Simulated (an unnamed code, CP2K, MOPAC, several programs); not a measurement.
Energy against volume for MgSnP2 as one 4-atom ordering (P3m1) on the wurtzite lattice, at fixed shape and fractional coordinates, computed by several methods (PBE and r2SCAN, where shown, with plane waves in the unnamed code); the cell shown is that of r2SCAN. With free coordinates or axes held, a curve is too stiff, and on another method's shape its minimum isn't the method's own volume. The symmetry is P3m1 (No. 156, trigonal); a = 4.135 Å, c = 6.794 Å in the conventional setting, 25.15 Å³ an atom. Mg has 4 P at 2.47–2.66 Å; Sn has 4 P at 2.43–2.62 Å; P has 3 Sn at 2.62 Å and 1 Mg at 2.66 Å; P has 1 Sn at 2.43 Å and 3 Mg at 2.47 Å. The calculation is spin-unpolarised, and the structure need not be a phase that has been made. Energies count from each curve's lowest point; fits are third-order Birch-Murnaghan.

Space group P3m1 (No. 156). a = 4.135 Å, b = 4.135 Å, c = 6.794 Å, α = 90.00°, β = 90.00°, γ = 120.00°

| atom | site | symmetry | x | y | z |
| --- | --- | --- | --- | --- | --- |
| Mg | 1b | 3m. | 0.3333 | 0.6667 | 0.9754 |
| Sn | 1c | 3m. | 0.6667 | 0.3333 | 0.5253 |
| P | 1b | 3m. | 0.3333 | 0.6667 | 0.3665 |
| P | 1c | 3m. | 0.6667 | 0.3333 | 0.8828 |

r2SCAN, on the shape of its own relaxed cell:
```csv
V (Å³/atom),E (meV/atom)
23.643,19.10
24.398,4.47
25.152,0.00
25.907,4.07
26.661,15.60
```
V₀ = 25.15 Å³ an atom and B₀ = 61 GPa.

Task: PBE, on the shape of its own relaxed cell, gives
```csv
V (Å³/atom),E (meV/atom)
24.183,17.95
24.955,4.25
25.727,0.00
26.499,3.78
27.271,14.39
```
What equilibrium volume and bulk modulus follow?

Result: V₀ = 25.73 Å³ an atom and B₀ = 55 GPa.

light PBE (260 eV and a coarse mesh), on the shape of the cell shown:
```csv
V (Å³/atom),E (meV/atom)
23.140,58.52
24.146,19.77
25.152,0.72
26.158,0.00
27.164,6.59
28.170,28.46
```
The points scatter about the fit by more than 0.3 meV an atom, since at so low a cutoff the number of plane waves jumps with the volume, so no fit is quoted.

PM7 (MOPAC), on the shape of the cell shown, as a cluster of 72 atoms at the zone centre:

| V (Å³/atom) | E (meV/atom) |
| --- | --- |
| 22.134 | 196.48 |
| 23.643 | 57.36 |
| 25.152 | 0.00 |
| 26.661 | 14.01 |
| 28.170 | 72.21 |

The points scatter about the fit by more than 0.3 meV an atom, so no fit is quoted.

PBE/DZVP (CP2K), on the shape of the cell shown:
```
V (Å³/atom)  E (meV/atom)
     22.134        141.27
     23.643         53.35
     25.152          6.99
     26.661          0.00
     28.170         18.91
```
The points scatter about the fit by more than 0.3 meV an atom, so no fit is quoted.

Wall-clock times, where recorded: PBE single point in the unnamed code (11 runs, 4 atoms), 1 to 3 s each on 2 threads; r2SCAN single point in the unnamed code (5 runs, 4 atoms), 7.3 to 8.3 s each on 2 threads. They ran on Arm Neoverse V1. The hosts were shared, so the times are rough. The unnamed code was a development build.
